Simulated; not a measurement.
# Bi2TeI: the cost of one run

Method: DFT PBEsol, scalar-relativistic, plane waves, PAW.

## 1. The structure to begin with

It takes space group R-3m (No. 166, trigonal). Conventional cell: a = 4.378 Å, b = 4.378 Å, c = 52.860 Å, α = 90.00°, β = 90.00°, γ = 120.00°. Bi (site symmetry 3m) has 3 Te at 3.04 Å and 3 I at 3.26 Å as nearest neighbours. Around Bi (site symmetry 3m) lie 3 Bi at 3.03 Å. Around Te (site symmetry 3m) lie 3 Bi at 3.04 Å. I (site symmetry 3m) is surrounded by 3 Bi at 3.26 Å.

Structure file:

```cif
data_structure
_symmetry_space_group_name_H-M 'P 1'
_symmetry_Int_Tables_number 1
_cell_length_a 17.8004
_cell_length_b 17.8004
_cell_length_c 17.8004
_cell_angle_alpha 14.128
_cell_angle_beta 14.128
_cell_angle_gamma 14.128
_cell_volume 292.47
loop_
_atom_site_label
_atom_site_type_symbol
_atom_site_fract_x
_atom_site_fract_y
_atom_site_fract_z
_atom_site_occupancy
Bi1 Bi 0.44202 0.44202 0.44202 1
Bi2 Bi 0.55798 0.55798 0.55798 1
Bi3 Bi 0.68246 0.68246 0.68246 1
Bi4 Bi 0.31754 0.31754 0.31754 1
Te1 Te 0.19268 0.19268 0.19268 1
Te2 Te 0.80732 0.80732 0.80732 1
I1 I 0.93035 0.93035 0.93035 1
I2 I 0.06965 0.06965 0.06965 1
```

It goes back to an entry of the Materials Project, which need not be the stable form.

It is the result of an earlier relaxation at this level (volume 36.56 Å³/atom; gap on the mesh: none (metal)).

## 2. Bulk reference on the slab's mesh

input.yaml

```yaml
crystal:
  lattice:
    - [4.3779895578, 0.0, 0.0]
    - [-2.1889947789, 3.7914501745, 0.0]
    - [2.1889947789, 1.2638167248, 17.6200664171]
  atoms:
    - { symbol: Bi, position: [0.1159531866, 0.5579765933, 0.3260702201] }
    - { symbol: Bi, position: [0.8840468134, 0.4420234067, 0.6739297799] }
    - { symbol: Bi, position: [0.635086758, 0.317543379, 0.047369863] }
    - { symbol: Bi, position: [0.364913242, 0.682456621, 0.952630137] }
    - { symbol: Te, position: [0.6146409573, 0.8073204786, 0.5780385641] }
    - { symbol: Te, position: [0.3853590427, 0.1926795214, 0.4219614359] }
    - { symbol: I, position: [0.1393036878, 0.0696518439, 0.7910444683] }
    - { symbol: I, position: [0.8606963122, 0.9303481561, 0.2089555317] }
basis:
  ecutwfc: 420
kpoints:
  mp_grid: { grid: [9, 9, 2] }
hamiltonian:
  xc: pbesol
scf:
  occupations: { method: gaussian, width: 0.1 }
output:
  forces: true
  stress: true
  eigenvalues: true
  write_density: true
  write_potential: true
  elf: true
  volumetric_format: npy
```

Run with:

```sh
$ dft run input.yaml --threads 2 --pin off --max-ram 5120MiB --backend cpu --events-out ev --progress --plain --runs-dir out
```

**Question.** How long does this run take on 2 threads of Intel Xeon at 2.50GHz (Skylake/Cascade Lake), shared host, and how much memory does it need?

About 76 s, with a peak of 1.1 GiB.
